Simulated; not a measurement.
# BeZn2S2O: one candidate of a structure search, part 2 of 3

Where does this trial cell of BeZn2S2O go when cell and atoms are let free?

DFT PBE, scalar-relativistic, plane waves, PAW.

### 4 Rough relaxation on the coarse mesh

File input.yaml:

```yaml
crystal:
  lattice:
    - [-1.95934734, 1.95934734, 5.4214258]
    - [1.95934734, -1.95934734, 5.4214258]
    - [1.95934734, 1.95934734, -5.4214258]
  atoms:
    - { symbol: Be, position: [0.0, 0.0, 0.0] }
    - { symbol: Zn, position: [0.362185, 0.362185, 0.0] }
    - { symbol: Zn, position: [0.637815, 0.637815, 0.0] }
    - { symbol: S, position: [0.75, 0.25, 0.5] }
    - { symbol: S, position: [0.25, 0.75, 0.5] }
    - { symbol: O, position: [0.5, 0.5, 0.0] }
basis:
  ecutwfc: 420
kpoints:
  mp_grid: { grid: [6, 6, 6] }
hamiltonian:
  xc: pbe
scf:
  occupations: { method: gaussian, width: 0.1 }
  lower_state_search: "off"
output:
  forces: true
  stress: true
  eigenvalues: true
relax:
  adjacent_minimum: "off"
  f_tol: 0.04
  max_steps: 70
  cell: { stress_tol: 0.4 }
```

Started as:

```console
$ dft run input.yaml --threads 1 --pin off --max-ram 2560MiB --backend cpu --events-out ev --progress --plain --runs-dir out
```

Log:

```text
Warning: RAYON_NUM_THREADS=1 ignored (pool sized by the plan → 1); use --threads N
basis.fft_grid_basis auto: the FFT boxes are laid along the combinations [[1, 0, 1], [0, 1, 1], [0, 0, 1]] of the cell's own vectors, 3.919, 3.919 and 6.089 Å long. The dense box has 27×27×45 points. Along the cell's own vectors, as sized, it would have 45×45×45, 2.78 times as many. Of the 16 symmetry operations that the crystal satisfies within crystal.symmetry.tolerance (time reversal apart; of a slab, those that keep its plane) the dense box along the cell's own vectors carries 16, and the one as laid loses 12 of those. basis.fft_grid_basis: typed keeps the cell's own vectors: state it where this run's energies or levels are differenced outside the engine with another run's, or held beside a run that keeps those vectors.
Engine: dft, x86_64-unknown-linux-gnu
Pseudopotentials: kind: paw
Pseudopotential: Be, paw, valence charge 2, recommended cutoff 420 eV (normal), Be.paw
Pseudopotential: Zn, paw, valence charge 12, recommended cutoff 420 eV (normal), Zn.paw
Pseudopotential: S, paw, valence charge 6, recommended cutoff 420 eV (normal), S.paw
Pseudopotential: O, paw, valence charge 6, recommended cutoff 420 eV (normal), O.paw
Functional definition: PBE
  parameter kappa = 0.804
  parameter beta = 0.06672455060314922
  exchange = pbe_x(kappa = kappa, mu = beta*pi^2/3)
  correlation = pbe_c(beta = beta)
Crystal: 6 atoms, lattice volume = 83.252 Å³
Basis set: ecut = 420 eV, 1647 PW (Γ), FFT grids on a1+a3, a2+a3, a3, exchange–correlation on 54×54×90 points (8 copies of the dense FFT grid, shifted against one another)
Bands: 28, of which v1, the nominal top of the filled ones, is band 22 counted from 1 (21 counted from 0)
Symmetry: 16 space group operations
Space group: I4/mmm (ITA 139), of the structure as read, at distance tolerance 4.4e-5 Å
k-points: 30 of 216
Non-local potential: Be, projectors of the file, l = 0: 2, l = 1: 2, l = 2: 1
Non-local potential: Zn, projectors of the file, l = 0: 2, l = 1: 2, l = 2: 3, l = 3: 1
Non-local potential: S, projectors of the file, l = 0: 2, l = 1: 2, l = 2: 2
Non-local potential: O, projectors of the file, l = 0: 2, l = 1: 2, l = 2: 1
PAW form: soft (Blöchl's): semilocal exchange-correlation on the pseudo side does not see the compensation charge
PAW one-centre angular grid: Be, 110 points (default); XC on 64 Gauss nodes
PAW one-centre angular grid: Zn, 590 points (default); XC on 64 Gauss nodes
PAW one-centre angular grid: S, 110 points (default); XC on 64 Gauss nodes
PAW one-centre angular grid: O, 110 points (default); XC on 64 Gauss nodes
Initial density: superposition of atomic densities (neutral atoms: chi_scale 0, normalization atom), corrected by the library's trained network
Initial wavefunctions: pseudopotential atomic-orbital guess
Functional: x = pbe(κ = 0.804, μ = 0.2195149727645171), c = pbe(β = 0.06672455060314922)
SCF iter   1: F=—  HF=-9093.828342 eV  |F-HF|=—  |Δ(HF+E_count)|=         —  Δρ=8.10e-3  dr2=1.37e-1  ethr=1.77e-3  ⟨swp⟩=6.4  Hψ=4146  notcnv=0
preconditioner: auto → Kerker (q_TF=auto, 2.453 Å⁻¹)  [metal: Δε(μ)=0.068 eV  Ē_g=10.556 eV  σ=0.100 eV  W_gap=0.36  n_scr=24 (ndim 8)  ℏωp=27.0 eV  f_vac=0.000  D(μ)=2.04/eV (n_scr^D=10)]
SCF iter   2: F=—  HF=-9093.808219 eV  |F-HF|=—  |Δ(HF+E_count)|=   2.01e-2  Δρ=3.11e-3  dr2=1.77e-2  ethr=3.11e-4  ⟨swp⟩=1.6  Hψ=1113  notcnv=0  defer=13
SCF iter   3: F=—  HF=-9093.805455 eV  |F-HF|=—  |Δ(HF+E_count)|=   2.76e-3  Δρ=1.29e-3  dr2=3.75e-3  ethr=4.02e-5  ⟨swp⟩=1.0  Hψ=805  notcnv=0  defer=13
SCF iter   4: F=—  HF=-9093.804756 eV  |F-HF|=—  |Δ(HF+E_count)|=   6.99e-4  Δρ=5.37e-4  dr2=2.70e-4  ethr=8.51e-6  ⟨swp⟩=2.4  Hψ=1433  notcnv=0  defer=13
SCF iter   5: F=—  HF=-9093.804742 eV  |F-HF|=—  |Δ(HF+E_count)|=   1.41e-5  Δρ=3.60e-4  dr2=8.95e-5  ethr=6.14e-7  ⟨swp⟩=2.0  Hψ=1371  notcnv=0  defer=13
SCF iter   6: F=—  HF=-9093.805117 eV  |F-HF|=—  |Δ(HF+E_count)|=   3.76e-4  Δρ=1.08e-4  dr2=1.30e-5  ethr=2.03e-7  ⟨swp⟩=2.0  Hψ=1458  notcnv=0  defer=14
SCF iter   7: F=—  HF=-9093.805117 eV  |F-HF|=—  |Δ(HF+E_count)|=   1.93e-7  Δρ=5.14e-5  dr2=2.03e-6  ethr=2.95e-8  ⟨swp⟩=2.0  Hψ=1378  notcnv=0  defer=14
SCF iter   8: F=-9093.805117 eV  HF=-9093.805117 eV  |F-HF|=1.64e-8  |Δ(HF+E_count)|=   1.65e-7  Δρ=7.83e-6  dr2=7.87e-8  ethr=2.27e-10  ⟨swp⟩=7.2  Hψ=4353  notcnv=0
SCF 1 converged in 8 iterations: F = -9093.805117 eV  dr2 = 7.87e-8
relax step   1: F+E_penalty+E_count = -9093.80511705 eV  Δ(F+E_penalty+E_count) = +0.000e0 eV  max|allowed force component| = 1.339e1 eV/Å  Δτ_max = 0.0000 Å  P = +49.684 GPa  Ω = 83.252 Å³  (8 SCF iters, dr2 threshold 1.00e-7 eV, accepted)
Crystal: 6 atoms, lattice volume = 96.119 Å³
Basis set: ecut = 420 eV, 1895 PW (Γ), FFT grids on a1+a3, a2+a3, a3, exchange–correlation on 54×54×90 points (8 copies of the dense FFT grid, shifted against one another)
Initial density: handed on by an earlier stage of this run
Initial wavefunctions: those handed on with the density
iter 1 solved again at ethr=1.26e-3 eV; its pass at ethr=3.10e-3 eV (dr2=5.53e-1 eV) is discarded
SCF iter   1: F=—  HF=-9097.483957 eV  |F-HF|=—  |Δ(HF+E_count)|=         —  Δρ=2.66e-2  dr2=5.52e-1  ethr=1.26e-3  ⟨swp⟩=1.0  Hψ=5283  notcnv=0
preconditioner: auto → Kerker (q_TF=auto, 2.395 Å⁻¹)  [metal: Δε(μ)=0.087 eV  Ē_g=9.808 eV  σ=0.100 eV  W_gap=0.42  n_scr=24 (ndim 8)  ℏωp=25.1 eV  f_vac=0.001  D(μ)=2.61/eV (n_scr^D=16)]
SCF iter   2: F=—  HF=-9097.400888 eV  |F-HF|=—  |Δ(HF+E_count)|=   8.31e-2  Δρ=1.12e-2  dr2=1.08e-1  ethr=1.26e-3  ⟨swp⟩=2.0  Hψ=1047  notcnv=0
SCF iter   3: F=—  HF=-9097.382583 eV  |F-HF|=—  |Δ(HF+E_count)|=   1.83e-2  Δρ=2.03e-3  dr2=4.81e-3  ethr=2.46e-4  ⟨swp⟩=2.0  Hψ=1793  notcnv=0  defer=12
SCF iter   4: F=—  HF=-9097.383038 eV  |F-HF|=—  |Δ(HF+E_count)|=   4.55e-4  Δρ=1.23e-3  dr2=1.11e-3  ethr=1.09e-5  ⟨swp⟩=2.4  Hψ=1480  notcnv=0  defer=12
SCF iter   5: F=—  HF=-9097.382800 eV  |F-HF|=—  |Δ(HF+E_count)|=   2.38e-4  Δρ=3.35e-4  dr2=1.07e-4  ethr=2.53e-6  ⟨swp⟩=2.0  Hψ=1355  notcnv=0  defer=12
SCF iter   6: F=—  HF=-9097.383190 eV  |F-HF|=—  |Δ(HF+E_count)|=   3.89e-4  Δρ=1.27e-4  dr2=2.15e-5  ethr=2.43e-7  ⟨swp⟩=2.0  Hψ=1371  notcnv=0  defer=12
SCF iter   7: F=—  HF=-9097.383204 eV  |F-HF|=—  |Δ(HF+E_count)|=   1.44e-5  Δρ=4.79e-5  dr2=2.47e-6  ethr=4.88e-8  ⟨swp⟩=2.2  Hψ=1352  notcnv=0  defer=12
SCF iter   8: F=-9097.383205 eV  HF=-9097.383205 eV  |F-HF|=1.77e-7  |Δ(HF+E_count)|=   1.28e-6  Δρ=1.11e-5  dr2=3.40e-7  ethr=1.36e-9  ⟨swp⟩=9.3  Hψ=4099  notcnv=0
SCF 2 converged in 8 iterations: F = -9097.383205 eV  dr2 = 3.40e-7
relax step   2: F+E_penalty+E_count = -9097.38320505 eV  Δ(F+E_penalty+E_count) = -3.578e0 eV  max|allowed force component| = 5.803e0 eV/Å  Δτ_max = 0.0548 Å  P = +18.330 GPa  Ω = 96.119 Å³  energy of the carried Pulay correction = -2.053e-2 eV  (8 SCF iters, dr2 threshold 6.00e-7 eV, accepted)
Crystal: 6 atoms, lattice volume = 104.816 Å³
Basis set: ecut = 420 eV, 1999 PW (Γ), FFT grids on a1+a3, a2+a3, a3, exchange–correlation on 54×54×90 points (8 copies of the dense FFT grid, shifted against one another)
iter 1 solved again at ethr=7.23e-4 eV; its pass at ethr=3.10e-3 eV (dr2=3.18e-1 eV) is discarded
SCF iter   1: F=—  HF=-9098.492189 eV  |F-HF|=—  |Δ(HF+E_count)|=         —  Δρ=1.70e-2  dr2=3.19e-1  ethr=7.23e-4  ⟨swp⟩=1.0  Hψ=5260  notcnv=0
preconditioner: auto → Kerker (q_TF=auto, 2.361 Å⁻¹)  [metal: Δε(μ)=0.061 eV  Ē_g=9.329 eV  σ=0.100 eV  W_gap=0.33  n_scr=32 (ndim 8)  ℏωp=24.1 eV  f_vac=0.001  D(μ)=2.64/eV (n_scr^D=14)]
SCF iter   2: F=—  HF=-9098.456837 eV  |F-HF|=—  |Δ(HF+E_count)|=   3.54e-2  Δρ=8.14e-3  dr2=8.06e-2  ethr=7.23e-4  ⟨swp⟩=1.9  Hψ=917  notcnv=0
SCF iter   3: F=—  HF=-9098.449418 eV  |F-HF|=—  |Δ(HF+E_count)|=   7.42e-3  Δρ=1.55e-3  dr2=1.38e-3  ethr=1.83e-4  ⟨swp⟩=2.0  Hψ=1612  notcnv=0
SCF iter   4: F=—  HF=-9098.449477 eV  |F-HF|=—  |Δ(HF+E_count)|=   5.89e-5  Δρ=9.77e-4  dr2=8.42e-4  ethr=3.15e-6  ⟨swp⟩=2.0  Hψ=1585  notcnv=0
SCF iter   5: F=—  HF=-9098.449363 eV  |F-HF|=—  |Δ(HF+E_count)|=   1.15e-4  Δρ=2.55e-4  dr2=7.83e-5  ethr=1.91e-6  ⟨swp⟩=2.0  Hψ=1351  notcnv=0
SCF iter   6: F=—  HF=-9098.448872 eV  |F-HF|=—  |Δ(HF+E_count)|=   4.91e-4  Δρ=9.80e-5  dr2=5.88e-6  ethr=1.78e-7  ⟨swp⟩=2.0  Hψ=1472  notcnv=0
SCF iter   7: F=—  HF=-9098.448872 eV  |F-HF|=—  |Δ(HF+E_count)|=   1.99e-7  Δρ=2.93e-5  dr2=1.04e-6  ethr=1.34e-8  ⟨swp⟩=2.1  Hψ=1482  notcnv=0
SCF iter   8: F=-9098.448872 eV  HF=-9098.448872 eV  |F-HF|=3.16e-8  |Δ(HF+E_count)|=   1.18e-7  Δρ=8.96e-6  dr2=1.54e-7  ethr=1.36e-9  ⟨swp⟩=6.4  Hψ=3772  notcnv=0
SCF 3 converged in 8 iterations: F = -9098.448872 eV  dr2 = 1.54e-7
relax step   3: F+E_penalty+E_count = -9098.44887202 eV  Δ(F+E_penalty+E_count) = -1.066e0 eV  max|allowed force component| = 2.429e0 eV/Å  Δτ_max = 0.0455 Å  P = +5.732 GPa  Ω = 104.816 Å³  energy of the carried Pulay correction = -3.283e-2 eV  (8 SCF iters, dr2 threshold 6.00e-7 eV, accepted)
[... 13 lines left out ...]
relax step   4: F+E_penalty+E_count = -9098.67310142 eV  Δ(F+E_penalty+E_count) = -2.242e-1 eV  max|allowed force component| = 2.279e-1 eV/Å  Δτ_max = 0.0642 Å  P = +4.558 GPa  Ω = 103.880 Å³  energy of the carried Pulay correction = -3.156e-2 eV  (8 SCF iters, dr2 threshold 6.00e-7 eV, accepted)
[... 11 lines left out ...]
relax step   5: F+E_penalty+E_count = -9098.73944022 eV  Δ(F+E_penalty+E_count) = -6.634e-2 eV  max|allowed force component| = 1.307e-1 eV/Å  Δτ_max = 0.0077 Å  P = +0.822 GPa  Ω = 108.452 Å³  energy of the carried Pulay correction = -3.764e-2 eV  (6 SCF iters, dr2 threshold 6.00e-7 eV, accepted)
[... 11 lines left out ...]
relax step   6: F+E_penalty+E_count = -9098.74188222 eV  Δ(F+E_penalty+E_count) = -2.442e-3 eV  max|allowed force component| = 8.730e-3 eV/Å  Δτ_max = 0.0036 Å  P = -0.033 GPa  Ω = 109.478 Å³  energy of the carried Pulay correction = -3.897e-2 eV  (6 SCF iters, dr2 threshold 6.00e-7 eV, accepted)
[... 13 lines left out ...]
relax step   7: F+E_penalty+E_count = -9098.84898809 eV  Δ(F+E_penalty+E_count) = -1.071e-1 eV  max|allowed force component| = 9.239e-3 eV/Å  Δτ_max = 0.0000 Å  P = +1.115 GPa  Ω = 109.478 Å³  stress off target by 1.30e0 GPa  SCF on the basis re-selected at this cell (its energy is not comparable with the rows above)  (8 SCF iters)
[... 12 lines left out ...]
relax step   8: F+E_penalty+E_count = -9098.85336404 eV  Δ(F+E_penalty+E_count) = -4.376e-3 eV  max|allowed force component| = 7.149e-3 eV/Å  Δτ_max = 0.0019 Å  P = +0.121 GPa  Ω = 111.065 Å³  energy of the carried Pulay correction = -1.726e-3 eV  (6 SCF iters, dr2 threshold 6.00e-7 eV, accepted)
iter 1 solved again at ethr=4.67e-7 eV; its pass at ethr=3.10e-3 eV (dr2=2.06e-4 eV) is discarded
SCF iter   1: F=—  HF=-9098.854747 eV  |F-HF|=—  |Δ(HF+E_count)|=         —  Δρ=1.63e-4  dr2=1.30e-6  ethr=4.67e-7  ⟨swp⟩=3.0  Hψ=5821  notcnv=0
preconditioner: auto → Kerker (q_TF=auto, 2.338 Å⁻¹)  [metal: Δε(μ)=0.038 eV  Ē_g=9.084 eV  σ=0.100 eV  W_gap=0.21  n_scr=32 (ndim 8)  ℏωp=23.4 eV  f_vac=0.000  D(μ)=2.89/eV (n_scr^D=24)]
SCF iter   2: F=—  HF=-9098.854833 eV  |F-HF|=—  |Δ(HF+E_count)|=   8.57e-5  Δρ=8.51e-5  dr2=6.25e-7  ethr=2.96e-9  ⟨swp⟩=2.0  Hψ=1498  notcnv=0
SCF iter   3: F=—  HF=-9098.854952 eV  |F-HF|=—  |Δ(HF+E_count)|=   1.19e-4  Δρ=2.18e-5  dr2=5.62e-8  ethr=1.42e-9  ⟨swp⟩=2.0  Hψ=1364  notcnv=0
SCF iter   4: F=—  HF=-9098.854960 eV  |F-HF|=—  |Δ(HF+E_count)|=   8.45e-6  Δρ=3.92e-6  dr2=2.10e-8  ethr=1.28e-10  ⟨swp⟩=2.0  Hψ=1493  notcnv=0
SCF iter   5: F=—  HF=-9098.854960 eV  |F-HF|=—  |Δ(HF+E_count)|=   7.70e-9  Δρ=1.76e-6  dr2=6.65e-9  ethr=4.77e-11  ⟨swp⟩=2.0  Hψ=1192  notcnv=0
SCF iter   6: F=-9098.854960 eV  HF=-9098.854960 eV  |F-HF|=8.91e-10  |Δ(HF+E_count)|=   3.40e-9  Δρ=5.56e-7  dr2=6.46e-10  ethr=8.73e-12  ⟨swp⟩=4.1  Hψ=2883  notcnv=0
SCF 9 converged in 6 iterations: F = -9098.854960 eV  dr2 = 6.46e-10
relax step   9: F+E_penalty+E_count = -9098.85496039 eV  Δ(F+E_penalty+E_count) = -1.596e-3 eV  max|allowed force component| = 6.666e-3 eV/Å  Δτ_max = 0.0000 Å  P = +0.121 GPa  Ω = 111.065 Å³  stress off target by 1.24e-1 GPa  SCF on the basis re-selected at this cell (its energy is not comparable with the rows above)  (6 SCF iters)
basis re-selected at this cell: Δ(F+E_penalty+E_count) = -1.596e-3 eV, ΔP = +0.001 GPa vs the last step (what re-selecting the basis moved, of the pressure what is left beyond the Pulay correction that the steps carried, after the strain that the cell walked since its last selection, with what the two solves' SCF thresholds leave and, on support functions, any second-order correction that the steps lacked; it is no measure of the basis error at this ecutwfc). This SCF's stress stands 1.24e-1 GPa from its target on what of the cell is left free (relax.cell.stress_tol is 4.00e-1 GPa) and its largest allowed force component is 6.67e-3 eV/Å (relax.f_tol is 4.00e-2 eV/Å): within both
SCF converged after 6 iterations
Free energy (F): -9098.854960 eV
Harris-Foulkes:  -9098.854960 eV  (|F-HF|=8.91e-10)
Internal energy: -9098.840535 eV  (E = F + TS)
E sigma→0 (E₀):  -9098.847748 eV
Entropy (-TS):   -0.014425 eV (-2.404 meV/atom)
Fermi energy:    4.994887 eV
--- Per-component energies (eV) ---
  E_band       = -43.152768
  E_kinetic    = 656.683781
  E_local      = -5207.187585  (includes V_loc(G=0)·N_el)
  E_nonlocal   = 1342.645111
  E_hartree    = 2196.234171
  E_xc         = -555.406366
  E_vxc        = -385.076407  (∫ρ·V_xc dr)
  E_paw        = -5074.942778  (= ΣΔE_a)
  E_vpaw       = -842.688160  (= ΣTr[D̂ρ^β])
  E_aug_tail   = 0.001671  (compensation charges beyond the density's cutoff)
  E_ewald      = -2456.868540
  E_smearing   = -0.014425  (= −TS)
  E_closure    = -0.000000  (closes the sum)
  Σ components = -9098.854960   (vs F -9098.854960, Δ=0.00e0)
--- Forces (eV/Å), atoms counted from 1 ---
  atom   1  Be     0.00000000     0.00000000     0.00000000
  atom   2  Zn     0.00000000     0.00000000     0.00666609
  atom   3  Zn     0.00000000     0.00000000    -0.00666609
  atom   4  S      0.00000000     0.00000000     0.00000000
  atom   5  S      0.00000000    -0.00000000     0.00000000
  atom   6  O      0.00000000     0.00000000     0.00000000
  max |Σ_I F_I| component: 1.04e-17 eV/Å
--- Stress (GPa, compression-positive) ---
        0.124405       0.000000       0.000000
        0.000000       0.124405      -0.000000
        0.000000       0.000000       0.115518
  P = ⅓ Tr σ = 0.1214 GPa (1.214 kbar)
--- Band table (eV; the first three rows and the last of 30) ---
  k-point 0: bands = ["-12.2683", "-9.1217", "-6.3981", "-2.1578", "-1.8413", "-1.8413", "-1.6257", "-1.4445", "-1.4445", "-1.3113", "-1.2162", "-0.9623", "-0.9320", "-0.7687", "1.1758", "1.1758", "2.9128", "2.9128", "3.3142", "3.4307", "4.2957", "5.0158", "5.0158", "6.1128", "8.7529", "8.7529", "8.8493", "9.0974"]
  k-point 1: bands = ["-12.2552", "-8.8340", "-6.7799", "-2.1903", "-1.8446", "-1.6920", "-1.6019", "-1.5277", "-1.4266", "-1.2918", "-1.2198", "-0.9236", "-0.8432", "-0.7498", "0.7002", "2.1210", "2.2918", "2.4871", "2.8474", "3.2934", "4.0444", "4.5334", "5.2669", "7.3965", "7.5585", "8.9293", "9.0157", "9.9806"]
  k-point 2: bands = ["-12.2304", "-8.1180", "-7.3833", "-2.3104", "-1.8286", "-1.7390", "-1.5245", "-1.5183", "-1.4028", "-1.2798", "-1.2256", "-0.9526", "-0.9235", "-0.7149", "0.1313", "0.8494", "1.7124", "2.5192", "2.8436", "3.7595", "4.3899", "4.8514", "5.7698", "7.1253", "7.8316", "8.8480", "9.3871", "10.3805"]
  k-point 29: bands = ["-12.2550", "-9.1623", "-6.4003", "-2.1097", "-1.9158", "-1.9158", "-1.6425", "-1.6181", "-1.3083", "-1.2869", "-1.2869", "-1.2191", "-0.7712", "0.7335", "0.8095", "0.8095", "1.4312", "3.4984", "3.4984", "4.2009", "4.3430", "4.8197", "4.8197", "6.7950", "7.2005", "9.3162", "9.3162", "9.9368"]
--- Relaxed structure (7 steps of the walk, 7 accepted, 2 SCFs on fresh bases) ---
  F+E_penalty+E_count = -9098.85496039 eV   max|allowed force component| = 6.666e-3 eV/Å   (the final SCF, on the basis selected at the relaxed cell)
  cell:  # Å, volume = 111.0651 Å³
    - [-2.1388254734726013, 2.1388254734726013, 6.069693945396877]
    - [2.1388254734726013, -2.1388254734726013, 6.069693945396877]
    - [2.1388254734726013, 2.1388254734726013, -6.069693945396877]
  atoms:
    - { symbol: Be, position: [-2.6664625690299765e-20, -2.6664625690299028e-20, 6.947165946269572e-34] }
    - { symbol: Zn, position: [0.3461464755306109, 0.3461464755306109, -2.9814156826843416e-33] }
    - { symbol: Zn, position: [0.653853524469389, 0.653853524469389, -3.849139331019051e-33] }
    - { symbol: S, position: [0.7500000000000001, 0.24999999999999994, 0.5000000000000001] }
    - { symbol: S, position: [0.24999999999999994, 0.7500000000000001, 0.5000000000000001] }
    - { symbol: O, position: [0.49999999999999994, 0.49999999999999994, -1.6490488764441777e-33] }
```

It took 58 s on 1 thread of Intel Xeon at 2.70GHz, shared host; peak memory 0.45 GiB.

Step by step:

| step | E - E(step 1) (eV/cell) | largest force component (eV/Å) | pressure (GPa) | volume (Å³) |
| --- | --- | --- | --- | --- |
| 1 | 0.0000 | 13.3866 | 49.68 | 83.25 |
| 2 | -3.5781 | 5.8033 | 18.33 | 96.12 |
| 3 | -4.6438 | 2.4292 | 5.73 | 104.82 |
| 4 | -4.8680 | 0.2279 | 4.56 | 103.88 |
| 5 | -4.9343 | 0.1307 | 0.82 | 108.45 |
| 6 | -4.9368 | 0.0087 | -0.03 | 109.48 |
| 7 | -5.0439 | 0.0092 | 1.12 | 109.48 |
| 8 | -5.0482 | 0.0071 | 0.12 | 111.07 |
| 9 | -5.0498 | 0.0067 | 0.12 | 111.07 |

Step 1 is the start. Steps 7, 9 each repeat the geometry before them on a plane-wave basis chosen anew, so the energy can jump there without any move.

Lengths and angles in the start's conventional setting:

|  | before | after | change |
| --- | --- | --- | --- |
| a (Å) | 3.919 | 4.278 | +9.2 % |
| b (Å) | 3.919 | 4.278 | +9.2 % |
| c (Å) | 10.843 | 12.139 | +12.0 % |
| volume (Å³/atom) | 13.88 | 18.51 | +33.4 % |
| shortest distance (Å) | 1.494 | 1.868 | +25.0 % |
| space group (0.01 Å) | I4/mmm | I4/mmm | same |

Forces and stress were held to the start's 16 operations: a distortion of lower symmetry was not tested.

### 5 Spin check on a coarse mesh

File input.yaml:

```yaml
crystal:
  lattice:
    - [-2.1388254735, 2.1388254735, 6.0696939454]
    - [2.1388254735, -2.1388254735, 6.0696939454]
    - [2.1388254735, 2.1388254735, -6.0696939454]
  atoms:
    - { symbol: Be, position: [0.0, 0.0, 0.0] }
    - { symbol: Zn, position: [0.3461464755, 0.3461464755, 0.0] }
    - { symbol: Zn, position: [0.6538535245, 0.6538535245, 0.0] }
    - { symbol: S, position: [0.75, 0.25, 0.5] }
    - { symbol: S, position: [0.25, 0.75, 0.5] }
    - { symbol: O, position: [0.5, 0.5, 0.0], spin: 1.0 }
basis:
  ecutwfc: 420
kpoints:
  mp_grid: { grid: [6, 6, 6] }
hamiltonian:
  xc: pbe
scf:
  occupations: { method: gaussian, width: 0.1 }
  lower_state_search: "off"
output:
  forces: true
  stress: true
  eigenvalues: true
  populations: true
magnetization:
  spin_polarized: true
```

Started as:

```console
$ dft run input.yaml --threads 1 --pin off --max-ram 2560MiB --backend cpu --events-out ev --progress --plain --runs-dir out
```

Log (excerpt; [...] marks lines left out):

```text
[...]
SCF converged after 23 iterations
Magnetization: -0.0000 μB (22.0000 up, 22.0000 down)
Absolute magnetization: 0.0001 μB (∫|ρ↑−ρ↓|, with the PAW one-centre terms)
Spin contamination: 0.0000 ħ² per cell (⟨S²⟩ above its minimum at these occupations)
[...]
        0.000000       0.000000       0.115532
  P = ⅓ Tr σ = 0.1215 GPa (1.215 kbar)
--- Band table (eV; the first three rows and the last of 60) ---
[... band rows left out ...]
[...]
--- Löwdin populations: 6 sites ---
  site symbol       q [e]    m [muB]
     0     Be      1.3647    -0.0000
     1     Zn     10.6273     0.0000
     2     Zn     10.6273     0.0000
     3      S      6.7991     0.0000
     4      S      6.7991     0.0000
     5      O      7.1789    -0.0000
  spilling = 0.013719 (of n_electrons = 44.000000)
```

It took 29 s on 1 thread of Intel Xeon at 2.70GHz, shared host; peak memory 0.49 GiB.

Per atom:

```tsv
atom	Löwdin electrons
Be1	1.36
Zn2	10.63
Zn3	10.63
S4	6.80
S5	6.80
O6	7.18
```

The Löwdin counts miss 0.60 of the 44 electrons, which the atomic orbitals do not span, so they are no charges.

The same cell is solved with trial moments on O. The largest site moment that stays is 0.00 μB and the cell's total 0.00 μB. The workflow keeps spin only above 0.25 μB on a site, so the next run goes without spin.

[end of part 2 of 3]
